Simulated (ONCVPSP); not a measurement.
# Pseudopotential generation for Nb: ONCV, PBE

Do these settings give a usable potential? It is generated, then checked for transferability, scattering, ghosts and hardness.

The numbers are computed with ONCVPSP 4.0.1 (PBE, scalar-relativistic, spin-unpolarised reference atom).

**1. The design**

Typed settings, in words:

```json
{
 "element": "niobium (Nb, Z = 41)",
 "type": "optimised norm-conserving Vanderbilt (ONCV)",
 "frozen core": "[Ar] 3d10",
 "valence charge": "13",
 "reference configuration": "4s2 4p6 4d4 5s1",
 "partial waves": "4s+5s: rc 1.90 bohr, ncon 3, nbas 6, qcut 4.9 1/bohr, 2 projectors; 4p: rc 1.30 bohr, ncon 4, nbas 8, qcut 6.3 1/bohr, 2 projectors, debl 2.1 Ha; 4d: rc 2.85 bohr, ncon 4, nbas 8, qcut 5.7 1/bohr, 2 projectors, debl 2.1 Ha",
 "local potential": "polynomial inside 0.95 bohr (lpopt 4, dvloc0 0 Ha)",
 "core correction": "Teter function, fcfact 3.75, rcfact 1.45"
}
```

An earlier all-electron run gives the scale for the radii.

All-electron outer shells of the reference configuration (PBE, scalar-relativistic, ld1.x):

| shell | level (eV) | outermost node (bohr) | outermost maximum (bohr) |
| --- | --- | --- | --- |
| 3d | -196.29 | – | 0.33 |
| 4s | -58.39 | 0.53 | 1.04 |
| 4p | -34.52 | 0.54 | 1.12 |
| 5s | -3.98 | 1.41 | 3.08 |
| 4d | -3.04 | 0.55 | 1.49 |
| 5p | -1.11 | 1.63 | 4.26 |

**2. Generation**

Nb.dat

```
# ATOM AND REFERENCE CONFIGURATION
# atsym  z   nc   nv     iexc    psfile
  Nb 41.00    6    4        4      upf
#
#   n    l    f
    1    0    2.00
    2    0    2.00
    2    1    6.00
    3    0    2.00
    3    1    6.00
    3    2   10.00
    4    0    2.00
    4    1    6.00
    4    2    4.00
    5    0    1.00
#
# PSEUDOPOTENTIAL AND OPTIMIZATION
# lmax
    2
#
#   l,   rc,      ep,       ncon, nbas, qcut
    0    1.90    0.00    3    6    4.90
    1    1.30    0.00    4    8    6.30
    2    2.85    0.00    4    8    5.70
#
# LOCAL POTENTIAL
# lloc, lpopt,  rc(5),   dvloc0
    4    4    0.95    0.00
#
# VANDERBILT-KLEINMAN-BYLANDER PROJECTORs
# l, nproj, debl
    0    2    1.50
    1    2    2.10
    2    2    2.10
#
# MODEL CORE CHARGE
# icmod, fcfact, rcfact
    3    3.75    1.45
#
# LOG DERIVATIVE ANALYSIS
# epsh1, epsh2, depsh
   -4.00    5.00    0.02
#
# OUTPUT GRID
# rlmax, drl
    6.00    0.01
#
# TEST CONFIGURATIONS
# ncnf
    4
# nvcnf
#   n    l    f
    4
    4    0    2.00
    4    1    6.00
    4    2    4.00
    5    0    0.00
#
    4
    4    0    2.00
    4    1    6.00
    4    2    3.00
    5    0    0.00
#
    4
    4    0    2.00
    4    1    6.00
    4    2    2.00
    5    0    0.00
#
    4
    4    0    2.00
    4    1    6.00
    4    2    1.00
    5    0    0.00
#
```

Run with:

```sh
$ oncvpsp.x < Nb.dat > Nb.out
```

What the program wrote to Nb.out (without the consistency checks and plot data):

```text
ONCVPSP  (Optimized Norm-Conservinng Vanderbilt PSeudopotential)
scalar-relativistic version 4.0.1

#   n    l    f        energy (Ha)
    1    0    2.00    -6.9120290E+02
    2    0    2.00    -9.6681772E+01
    2    1    6.00    -8.6326918E+01
    3    0    2.00    -1.6131227E+01
    3    1    6.00    -1.2746200E+01
    3    2   10.00    -7.2135589E+00
    4    0    2.00    -2.1459372E+00
    4    1    6.00    -1.2686276E+00
    4    2    4.00    -1.1173118E-01
    5    0    1.00    -1.4633998E-01

Reference configufation results
  iterations    23
  all-electron total energy (Ha)   -3.81961209D+03

Begin loop to  construct optimized pseudo wave functions
and semi-local pseudopoentials for all angular momenta

Calculating optimized projector #   1

 for l=   0

    Fraction of norm inside rc  0.951243
    Optimizing pswf for qcut=   4.91 a_B^-1,  ecut=  12.04 Ha
    Residual kinetic energy error=  8.36D-05 Ha

    Energy error per electron        Cutoff
         Ha          eV             Ha
         0.01000     0.27211        3.84
         0.00100     0.02721        8.19
         0.00010     0.00272       11.94
         0.00001     0.00027       37.79

Calculating optimized projector #   2

 for l=   0

    Fraction of norm inside rc  0.054663
    Optimizing pswf for qcut=   4.91 a_B^-1,  ecut=  12.04 Ha
    Residual kinetic energy error=  9.96D-05 Ha

    Energy error per electron        Cutoff
         Ha          eV             Ha
         0.01000     0.27211        3.16
         0.00100     0.02721        7.79
         0.00010     0.00272       12.07
         0.00001     0.00027       32.20

   Wellstate for l =  1  n =  5
     eigenvalue =   0.8314
     asymptotic potential =   1.3314
     half-point radius =  2.6060

Calculating optimized projector #   1

 for l=   1

    Fraction of norm inside rc  0.549853
    Optimizing pswf for qcut=   6.29 a_B^-1,  ecut=  19.77 Ha
    Residual kinetic energy error=  3.11D-03 Ha

    Energy error per electron        Cutoff
         Ha          eV             Ha
         0.01000     0.27211       13.82
         0.00100     0.02721       40.72
         0.00010     0.00272      113.28
         0.00001     0.00027      131.99

Calculating optimized projector #   2

 for l=   1

    Fraction of norm inside rc  0.120042
    Optimizing pswf for qcut=   6.29 a_B^-1,  ecut=  19.77 Ha
    Residual kinetic energy error=  1.90D-03 Ha

    Energy error per electron        Cutoff
         Ha          eV             Ha
         0.01000     0.27211        8.86
         0.00100     0.02721       22.34
         0.00010     0.00272       68.24
         0.00001     0.00027      153.37

   Wellstate for l =  2  n =  7
     eigenvalue =   1.9883
     asymptotic potential =   2.4883
     half-point radius =  5.5307

Calculating optimized projector #   1

 for l=   2

    Fraction of norm inside rc  0.774155
    Optimizing pswf for qcut=   5.70 a_B^-1,  ecut=  16.24 Ha
    Residual kinetic energy error=  1.91D-07 Ha

    Energy error per electron        Cutoff
         Ha          eV             Ha
         0.01000     0.27211        8.45
         0.00100     0.02721       10.77
         0.00010     0.00272       12.67
         0.00001     0.00027       14.02

Calculating optimized projector #   2

 for l=   2

    Fraction of norm inside rc  0.208821
    Optimizing pswf for qcut=   5.70 a_B^-1,  ecut=  16.24 Ha
    Residual kinetic energy error=  1.01D-05 Ha

    Energy error per electron        Cutoff
         Ha          eV             Ha
         0.01000     0.27211       10.27
         0.00100     0.02721       12.68
         0.00010     0.00272       14.50
         0.00001     0.00027       17.42

Construct Vanderbilt / Kleinmman-Bylander projectors

B matrix Hermiticity error, ll=   0
   1   2    1.5312E-04

  Orthonormal projector coefficients  9.1738E+00  1.4889E+00

B matrix Hermiticity error, ll=   1
   1   2    2.8849E-04

  Orthonormal projector coefficients  9.2391E+00  2.3588E+00

B matrix Hermiticity error, ll=   2
   1   2    8.5304E-05

  Orthonormal projector coefficients  5.1442E+00 -6.3362E-01

Model core correction analysis
  based on d2Exc/dn_idn_j

d2excae - all-electron derivatives

   -3.405386D-02   -2.996048D-02   -1.363743D-02   -1.823545D-03
   -2.996070D-02   -2.822247D-02   -1.556319D-02   -2.385476D-03
   -1.363758D-02   -1.556326D-02   -1.779937D-02   -1.261313D-02
   -1.823287D-03   -2.384752D-03   -1.260954D-02   -2.752919D-02

d2excps - pseudofunction derivatives with no core correction

   -4.726978D-02   -3.226427D-02   -1.229427D-02   -3.099488D-03
   -3.226452D-02   -3.096943D-02   -1.563936D-02   -2.575645D-03
   -1.229412D-02   -1.563936D-02   -1.880254D-02   -1.256948D-02
   -3.100821D-03   -2.574978D-03   -1.256594D-02   -2.756823D-02

rms 2nd derivative error    3.542475E-03

rmatch, rhocmatch    0.7995    8.8773

Teter function model core charge with specified parameters

d2excps - pseudofunction derivatives with core correction

   -3.039570D-02   -2.584405D-02   -1.132739D-02   -1.806794D-03
   -2.584387D-02   -2.735392D-02   -1.513244D-02   -2.131905D-03
   -1.132728D-02   -1.513243D-02   -1.882191D-02   -1.249550D-02
   -1.806527D-03   -2.131195D-03   -1.249196D-02   -2.746618D-02

rms 2nd derivative error    1.941022E-03

Pseudoatom total energy  -57.005289

Diagnostic tests using Vanderbilt-Kleinman-Bylander pseudopotentials
  1 or more projectors used as specified by nproj input data

   l    rcore       rmatch      e in        delta e   norm test  slope test

   0   1.9034856   1.9612796  -2.1459372   0.0000235   1.0001605   1.0001599
   0   1.9034856   1.9612796  -0.1463400   0.0000040   1.0000446   1.0000171

   1   1.3058005   1.3454474  -1.2686276  -0.0000159   1.0001115   1.0001469
   1   1.3058005   1.3454474   0.8313724   0.0000020   1.0003425   1.0003425

   2   2.8589878   2.9457928  -0.1117312  -0.0000003   1.0000262   1.0000286
   2   2.8589878   2.9457928   1.9882688   0.0000055   1.0000592   1.0000592

 Testing for bound ghosts
   n   l    E NL Schr. Eq   E Basis Diag.   E Cutoff

   1   0       -2.145914       -2.145891     35.52
   2   0       -0.146336       -0.098655     35.52

   2   1       -1.268644       -1.267144    177.03

   3   2       -0.111731       -0.111251     42.18

 Testing for highly-localized positive-energy ghosts
       l    <radius>/rc     E Basis Diag.   E Cutoff

       0        0.949089        2.976592     35.52  WARNING - GHOST(+)

Test configuration 0

   n   l     f        eae           eps        diff
   1   0  2.0000 -691.20290143
   2   0  2.0000  -96.68177154
   2   1  6.0000  -86.32691751
   3   0  2.0000  -16.13122659
   3   1  6.0000  -12.74619995
   3   2 10.0000   -7.21355889
   4   0  2.0000   -2.14593718   -2.14591371    2.35D-05
   4   1  6.0000   -1.26862757   -1.26864351   -1.59D-05
   4   2  4.0000   -0.11173118   -0.11173147   -2.97D-07
   5   0  1.0000   -0.14633998   -0.14633602    3.97D-06

    Total energies and differences
      AE_ref= -3.81961209D+03  AE_tst= -3.81961209D+03  dif=  0.00D+00
      PS_ref= -5.70052891D+01  PS_tst= -5.70052891D+01  dif=  7.11D-14
      PSP excitation error= -7.11D-14

Test configuration 1

   n   l     f        eae           eps        diff
   1   0  2.0000 -691.43928562
   2   0  2.0000  -96.91438472
   2   1  6.0000  -86.55977926
   3   0  2.0000  -16.36471742
   3   1  6.0000  -12.97966768
   3   2 10.0000   -7.44673710
   4   0  2.0000   -2.38164956   -2.38430149   -2.65D-03
   4   1  6.0000   -1.50567377   -1.50674396   -1.07D-03
   4   2  4.0000   -0.34208150   -0.34245600   -3.74D-04

    Total energies and differences
      AE_ref= -3.81961209D+03  AE_tst= -3.81936817D+03  dif=  2.44D-01
      PS_ref= -5.70052891D+01  PS_tst= -5.67613163D+01  dif=  2.44D-01
      PSP excitation error= -5.09D-05

Test configuration 2

   n   l     f        eae           eps        diff
   1   0  2.0000 -691.85416461
   2   0  2.0000  -97.33380226
   2   1  6.0000  -86.97885088
   3   0  2.0000  -16.78199945
   3   1  6.0000  -13.39694346
   3   2 10.0000   -7.86443472
   4   0  2.0000   -2.78903468   -2.78924067   -2.06D-04
   4   1  6.0000   -1.90630911   -1.90602447    2.85D-04
   4   2  3.0000   -0.70189529   -0.70093385    9.61D-04

    Total energies and differences
      AE_ref= -3.81961209D+03  AE_tst= -3.81885220D+03  dif=  7.60D-01
      PS_ref= -5.70052891D+01  PS_tst= -5.62453975D+01  dif=  7.60D-01
      PSP excitation error=  2.37D-07

Test configuration 3

psatom: WARNING lschvkbb convergence error n,l,iter=   3   2   4
ea(ii),et,emin,emax -1.224590E-01 -1.347049E-01 -1.347049E-01 -1.347049E-01
run_config: WARNING for fully non-local PS atom, stg. 1
 WARNING no output for configuration 4

Test configuration 4

psatom: WARNING lschvkbb convergence error n,l,iter=   3   2   3
ea(ii),et,emin,emax -1.117315E-01 -1.229046E-01 -1.229046E-01 -1.229046E-01
run_config: WARNING for fully non-local PS atom, stg. 1
 WARNING no output for configuration 5
```

Wall time 2.9 s (1 thread of Intel Xeon 6975P-C, shared host).

All-electron and pseudo partial waves u(r) = r·R(r), from the program's wave files:

| r (bohr) | 4s AE | 4s PS |
| --- | --- | --- |
| 0.143 | 0.2624 | 0.2138 |
| 0.285 | -0.5162 | 0.4153 |
| 0.428 | -0.4027 | 0.5967 |
| 0.570 | 0.1628 | 0.7456 |
| 0.713 | 0.6712 | 0.8558 |
| 0.855 | 0.9678 | 0.9206 |
| 0.998 | 1.0743 | 0.9398 |
| 1.140 | 1.0488 | 0.9161 |
| 1.283 | 0.9493 | 0.8558 |
| 1.425 | 0.8193 | 0.7686 |
| 1.568 | 0.6834 | 0.6639 |
| 1.710 | 0.5575 | 0.5535 |
| 1.853 | 0.4465 | 0.4464 |
| 1.995 | 0.3537 | 0.3536 |
| 2.138 | 0.2770 | 0.2769 |
| 2.280 | 0.2156 | 0.2156 |
| 2.423 | 0.1666 | 0.1666 |
| 2.565 | 0.1284 | 0.1283 |
| 2.708 | 0.0983 | 0.0983 |
| 2.850 | 0.0752 | 0.0752 |
| 2.992 | 0.0574 | 0.0574 |
| 3.135 | 0.0436 | 0.0436 |
| 3.278 | 0.0331 | 0.0331 |
| 3.420 | 0.0251 | 0.0251 |
| 3.563 | 0.0190 | 0.0190 |
| 3.705 | 0.0144 | 0.0144 |

Densities times 4π (e/bohr³); a dash where the program caps the true core:

| r (bohr) | pseudo valence | true core | model core |
| --- | --- | --- | --- |
| 0.143 | 5.019 | – | 31.72 |
| 0.428 | 6.609 | – | 21.51 |
| 0.713 | 8.45 | 20.03 | 9.588 |
| 0.998 | 8.152 | 1.367 | 2.589 |
| 1.283 | 5.312 | 0.09685 | 0.3462 |
| 1.568 | 2.698 | 0.007401 | 0.01082 |
| 1.853 | 1.272 | 0.0006027 | 0.0005384 |
| 2.138 | 0.6191 | 5.174e-05 | 0.0001869 |
| 2.423 | 0.3336 | 4.63e-06 | 1.799e-05 |
| 2.708 | 0.2004 | 4.07e-07 | 1.326e-05 |
| 2.992 | 0.1298 | 0 | 1.44e-06 |
| 3.278 | 0.08742 | 0 | 1.741e-06 |
| 3.563 | 0.06033 | 0 | 0 |

**3. Transferability, from the output's test configurations**

2 tests gave no usable energy difference (4s2 4p6 4d2 5s0; 4s2 4p6 4d1 5s0).

The tests as a table, with energies relative to 4s2 4p6 4d4 5s1.

```tsv
valence configuration	charge	ΔE all-electron (eV)	error AE − PS (meV)
4s2 4p6 4d4 5s0	+1	6.637	-1.4
4s2 4p6 4d3 5s0	+2	20.678	0.0
```

**4. Logarithmic derivatives**

Taken from the files of the generation run. The phase is arctan(r·R′/R) of the radial function R, unwrapped, with energies in Ha. A pole is an energy at which the radial function vanishes at the test radius. The pseudo phase is shifted by a multiple of π to meet the all-electron one at the reference energy. Levels narrower than the energy grid can be missing from the poles. The last column is the largest difference on the grid between −0.5 and +0.5 Ha.

| channel | radius (bohr) | reference (Ha) | poles AE | poles PS | window around the reference with phases within 0.05 rad (Ha) | largest difference near zero (rad) |
| --- | --- | --- | --- | --- | --- | --- |
| s | 1.93 | -0.15 | -1.84, 4.83 | -1.84, 3.05 | below 2.5 | 0.001 |
| p | 1.32 | -1.27 | 2.04 | 2.04 | the whole range | 0.000 |
| d | 2.89 | -0.11 | 0.10, 2.47 | 0.10, 2.48 | below 3.6 | 0.002 |

Phases (rad) along the scan:

| E (Ha) | d AE | d PS | p AE | p PS |
| --- | --- | --- | --- | --- |
| -3.98 | 1.431 | 1.431 | 0.869 | 0.868 |
| -3.50 | 1.420 | 1.420 | 0.685 | 0.684 |
| -3.02 | 1.407 | 1.407 | 0.388 | 0.387 |
| -2.54 | 1.389 | 1.389 | -0.057 | -0.058 |
| -2.06 | 1.364 | 1.364 | -0.539 | -0.539 |
| -1.58 | 1.326 | 1.326 | -0.894 | -0.894 |
| -1.10 | 1.256 | 1.256 | -1.115 | -1.115 |
| -0.62 | 1.055 | 1.056 | -1.256 | -1.256 |
| -0.14 | -1.033 | -1.033 | -1.351 | -1.351 |
| 0.34 | -1.794 | -1.792 | -1.420 | -1.420 |
| 0.82 | -2.663 | -2.640 | -1.473 | -1.473 |
| 1.30 | -4.299 | -4.296 | -1.516 | -1.516 |
| 1.78 | -4.573 | -4.573 | -1.553 | -1.553 |
| 2.26 | -4.678 | -4.678 | -1.585 | -1.586 |
| 2.74 | -4.753 | -4.751 | -1.616 | -1.616 |
| 3.22 | -4.843 | -4.832 | -1.645 | -1.646 |
| 3.70 | -5.061 | -4.987 | -1.675 | -1.676 |
| 4.18 | -6.851 | -5.827 | -1.706 | -1.709 |
| 4.66 | -7.616 | -7.441 | -1.741 | -1.746 |

**5. Convergence and ghost test**

From the same output: the cutoffs (Ha) at which the residual kinetic energy of the hardest occupied pseudo-wave falls to 1 and 0.1 mHa per electron are 41 Ha and 113 Ha.

The program's own ghost test: no bound ghost flagged; GHOST(+) flagged for s at 81.0 eV.

Cutoff (Ha) at which the first wave of each channel reaches a given error (Ha per electron):

| error | s | p | d |
| --- | --- | --- | --- |
| 1.0e-02 | 3.8 | 13.8 | 8.5 |
| 3.2e-03 | 4.9 | 19.8 | 9.7 |
| 1.0e-03 | 8.2 | 40.7 | 10.8 |
| 3.2e-04 | 10.1 | 99.4 | 11.8 |
| 1.0e-04 | 11.9 | 113.3 | 12.7 |
| 3.2e-05 | 25.5 | 122.6 | 13.3 |
| 1.0e-05 | 37.8 | 132.0 | 14.0 |

**6. Summary of results**

| quantity | value |
| --- | --- |
| cutoffs for 1 and 0.1 mHa per electron, occupied waves | 41 Ha and 113 Ha |
| bound ghosts | none found |
| GHOST(+) flags | s at 81 eV |
| largest test error (AE − PS) | -1.4 meV, for 4s2 4p6 4d4 5s0 (2 tests unsolved) |
| largest phase difference near zero energy, channels read | 0.002 rad |
| rms error of d²Exc/dn², without and with the model core | 3.54 and 1.94 mHa |

By total energies transferability is very good where solved: the largest error is 1.4 meV on 6.6 eV, for 4s2 4p6 4d4 5s0. Of the tests 2 gave no usable energy difference, which is a warning in itself. The potential is hard: the looser tolerance needs 41 Ha. The tighter tolerance needs 113 Ha, and converged work needs a cutoff nearer that. At the looser tolerance the 4p wave is the slowest; 4d needs 11 Ha. It is free of bound ghosts as far as tested. Near zero energy the phases of the channels with partial waves agree within 0.002 rad. The program also flags highly localised states, GHOST(+) (s). All of this concerns the isolated atom, not yet a solid.
